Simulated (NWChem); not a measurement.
# NBrO (nitrosyl bromide) at 4 levels

Wanted: a comparison of 4 runs (BP86/def2-SVP, BP86/def2-SVPD, BP86/def2-TZVP, BP86/def2-TZVPD) of NBrO (nitrosyl bromide). 

The results are computed with NWChem 7.3.0.

## (1) The system as given

NBrO: 3 atoms, total charge 0, spin state singlet. SMILES: `O=NBr`. The coordinates come from a PBE0-D4/def2-TZVP relaxation.

Bond lengths: O1–N2 1.126 Å, N2–Br3 2.117 Å. Angles: O1–N2–Br3 114.9°.

## (2) Energy and gradient at BP86/def2-SVP (run 1)

sp.nw

```
start sp
title "BrNO"
memory 2200 mb

geometry units angstrom noautosym nocenter noautoz
  O     0.941780   -0.646800    0.448530
  N    -0.044940   -0.636480   -0.092930
  Br   -0.896840    1.283280   -0.355590
end

basis spherical bse
  O library def2-SVP
  N library def2-SVP
  Br library def2-SVP
end

dft
  xc becke88 perdew86
  mult 1
  grid fine
  convergence energy 1e-08
  maxiter 100
  mulliken
  print low
end

task dft gradient
```

The run is started by

```bash
nwchem sp.nw > sp.out
```

Output:

```text
[...]
 d= 0,ls=0.0,diis     1  -2703.7560998962 -2.84D+03  5.95D-02  1.37D+00     0.6
[...]
 d= 0,ls=0.5,diis    44  -2703.9331742846 -8.26D-09  1.44D-06  6.76D-08    16.4
         Total DFT energy =    -2703.933174290689
      One electron energy =    -4039.023482643752
           Coulomb energy =     1301.246937713959
    Exchange-Corr. energy =     -106.952425079452
 Nuclear repulsion energy =      140.795795718556
[...]
      Total Density - Mulliken Population Analysis
     ---------------------------------------------
    Atom       Charge   Shell Charges
 -----------   ------   -------------------------------------------------------
    1 O    8     7.94   1.99  1.14  0.69  2.80  1.29  0.03
    2 N    7     6.93   1.99  1.18  0.68  2.10  0.92  0.06
    3 Br  35    35.12   2.00  2.00  1.99  1.49  0.51  6.00  5.97  2.32  2.83  8.18  1.75  0.09
[...]
                         DFT ENERGY GRADIENTS
    atom               coordinates                        gradient
                 x          y          z           x          y          z
   1 O       1.779706  -1.222275   0.847599   -0.051813   0.003766  -0.028087
   2 N      -0.084924  -1.202773  -0.175612    0.044989   0.007882   0.025583
   3 Br     -1.694782   2.425048  -0.671968    0.006824  -0.011648   0.002504
 Task  times  cpu:       18.3s     wall:       18.3s
 Total times  cpu:       18.3s     wall:       18.3s
```

Run time: 19 s. Hardware: 1 thread of Intel Xeon 6975P-C (Granite Rapids), shared host; peak memory 0.11 GiB.

## (3) Energy and forces at BP86/def2-SVPD (run 2)

calc.nw

```
START calc
TITLE "BrNO BP86"
memory total 2200 mb
GEOMETRY noautosym nocenter noautoz
O        0.941780      -0.646800       0.448530
N       -0.044940      -0.636480      -0.092930
Br      -0.896840       1.283280      -0.355590
END
BASIS spherical bse
* library def2-SVPD
END
DFT
xc becke88 perdew86
mult 1
grid fine
convergence energy 1e-08
maxiter 100
mulliken
print low
END
TASK dft gradient
```

The run is started by

```bash
nwchem calc.nw > calc.out
```

Output:

```text
[...]
 d= 0,ls=0.0,diis     1  -2703.7649201438 -2.84D+03  4.20D-02  1.43D+00     1.1
[...]
 d= 0,ls=0.5,diis    41  -2703.9454638063  1.62D-09  1.65D-06  1.54D-07    29.0
         Total DFT energy =    -2703.945463821710
      One electron energy =    -4038.442059965091
           Coulomb energy =     1300.612841580404
    Exchange-Corr. energy =     -106.912041155579
 Nuclear repulsion energy =      140.795795718556
[...]
      Total Density - Mulliken Population Analysis
     ---------------------------------------------
    Atom       Charge   Shell Charges
 -----------   ------   -------------------------------------------------------
    1 O    8     8.02   1.99  1.16  0.67  0.02  2.79  1.28  0.04  0.03  0.04
    2 N    7     6.89   1.99  1.20  0.56  0.05  2.10  0.88  0.06  0.04
    3 Br  35    35.09   2.00  2.00  1.99  1.51  0.44  0.04  6.00  5.97  2.33  2.64  0.14  8.19  1.75  0.09  0.01
[...]
                         DFT ENERGY GRADIENTS
    atom               coordinates                        gradient
                 x          y          z           x          y          z
   1 O       1.779706  -1.222275   0.847599   -0.051764   0.003528  -0.028085
   2 N      -0.084924  -1.202773  -0.175612    0.045639   0.006825   0.025827
   3 Br     -1.694782   2.425048  -0.671968    0.006126  -0.010353   0.002259
 Task  times  cpu:       33.9s     wall:       33.9s
 Total times  cpu:       33.9s     wall:       33.9s
```

Run time: 35 s. Hardware: 1 thread of Intel Xeon 6975P-C (Granite Rapids), shared host; peak memory 0.11 GiB.

## (4) Energy and forces at BP86/def2-TZVP (run 3)

brno.nw

```
start brno
memory 2200 mb
geometry units angstrom noautosym nocenter noautoz
 O      0.941780    -0.646800     0.448530
 N     -0.044940    -0.636480    -0.092930
 Br    -0.896840     1.283280    -0.355590
end
basis spherical bse
 * library def2-TZVP
end
dft
 xc becke88 perdew86
 grid fine
 convergence energy 1e-08
 maxiter 100
 mulliken
 print low
end
task dft gradient
```

The run is started by

```bash
nwchem brno.nw > brno.out
```

Output:

```text
[...]
 d= 0,ls=0.0,diis     1  -2704.2235955032 -2.85D+03  2.48D-02  2.08D+00     2.8
[...]
 d= 0,ls=0.5,diis    43  -2704.4035399559 -7.79D-09  6.43D-07  4.86D-08    72.4
         Total DFT energy =    -2704.403539961175
      One electron energy =    -4039.341899759141
           Coulomb energy =     1301.087105529381
    Exchange-Corr. energy =     -106.944541449971
 Nuclear repulsion energy =      140.795795718556
[...]
      Total Density - Mulliken Population Analysis
     ---------------------------------------------
    Atom       Charge   Shell Charges
 -----------   ------   -------------------------------------------------------
    1 O    8     7.97   0.80  1.17  0.63  0.95  0.32  1.87  1.68  0.49  0.01  0.04  0.00
    2 N    7     6.86   0.82  1.14  0.67  0.86  0.32  1.35  1.22  0.35  0.02  0.09  0.01
    3 Br  35    35.17   2.00  2.01  1.16  0.78  1.09  0.95  6.00  5.92  1.35  2.59  1.30  8.94  1.01  0.05  0.03  0.00
[...]
                         DFT ENERGY GRADIENTS
    atom               coordinates                        gradient
                 x          y          z           x          y          z
   1 O       1.779706  -1.222275   0.847599   -0.039606   0.003269  -0.021428
   2 N      -0.084924  -1.202773  -0.175612    0.033992   0.006078   0.019342
   3 Br     -1.694782   2.425048  -0.671968    0.005614  -0.009347   0.002085
 Task  times  cpu:       84.1s     wall:       84.1s
 Total times  cpu:       84.1s     wall:       84.1s
```

It took 85 s on 1 thread of Intel Xeon 6975P-C (Granite Rapids), shared host; peak memory 0.13 GiB.

## (5) Energy and gradient at BP86/def2-TZVPD (run 4)

brno.nw

```
START brno
TITLE "BrNO gradient"
memory total 2200 mb

GEOMETRY noautosym nocenter noautoz
   O      0.941780    -0.646800     0.448530
   N     -0.044940    -0.636480    -0.092930
   Br    -0.896840     1.283280    -0.355590
END

BASIS spherical bse
   * library def2-TZVPD
END

DFT
   xc becke88 perdew86
   grid fine
   convergence energy 1e-08
   iterations 100
   mulliken
   print low
END

TASK dft gradient
```

The run is started by

```bash
nwchem brno.nw > brno.out
```

Output:

```text
[...]
 d= 0,ls=0.0,diis     1  -2704.2243646546 -2.85D+03  2.03D-02  2.09D+00     4.0
[...]
 d= 0,ls=0.5,diis    43  -2704.4048399272 -8.11D-09  5.26D-07  5.90D-08   126.2
         Total DFT energy =    -2704.404839933382
      One electron energy =    -4039.254399396890
           Coulomb energy =     1300.992787159726
    Exchange-Corr. energy =     -106.939023414774
 Nuclear repulsion energy =      140.795795718556
[...]
      Total Density - Mulliken Population Analysis
     ---------------------------------------------
    Atom       Charge   Shell Charges
 -----------   ------   -------------------------------------------------------
    1 O    8     8.10   0.80  1.17  0.63  0.94  0.40  0.02  1.87  1.67  0.53  0.01  0.01  0.04  0.01  0.00
    2 N    7     6.73   0.82  1.14  0.67  0.87  0.26 -0.03  1.35  1.21  0.33  0.02  0.09 -0.02  0.01
    3 Br  35    35.16   2.00  2.01  1.16  0.78  1.10  0.96  0.03  6.00  5.92  1.35  2.60  1.21  0.03  8.94  1.02  0.04  0.03 -0.00  0.00
[...]
                         DFT ENERGY GRADIENTS
    atom               coordinates                        gradient
                 x          y          z           x          y          z
   1 O       1.779706  -1.222275   0.847599   -0.039426   0.003278  -0.021328
   2 N      -0.084924  -1.202773  -0.175612    0.033953   0.005738   0.019285
   3 Br     -1.694782   2.425048  -0.671968    0.005473  -0.009015   0.002043
 Task  times  cpu:      148.8s     wall:      148.8s
 Total times  cpu:      148.9s     wall:      148.9s
```

Run time: 2.5 min. Hardware: 1 thread of Intel Xeon 6975P-C (Granite Rapids), shared host; peak memory 0.13 GiB.

## (6) All runs side by side

```tsv
run	level	energy (Eh)	largest force (eV/Å)	wall time
1	BP86/def2-SVP	-2703.933174	3.037	19 s
2	BP86/def2-SVPD	-2703.945464	3.034	35 s
3	BP86/def2-TZVP	-2704.403540	2.322	85 s
4	BP86/def2-TZVPD	-2704.404840	2.311	2.5 min
```

## (7) Summary of results

| quantity | value |
| --- | --- |
| run 4: total energy | -2704.40484 Eh |
| run 4: largest force on an atom | 2.311 eV/Å |

**Reading.** Over the runs the total energy spans 12.835 eV. All runs together took 4.8 min, the longest 2.5 min.
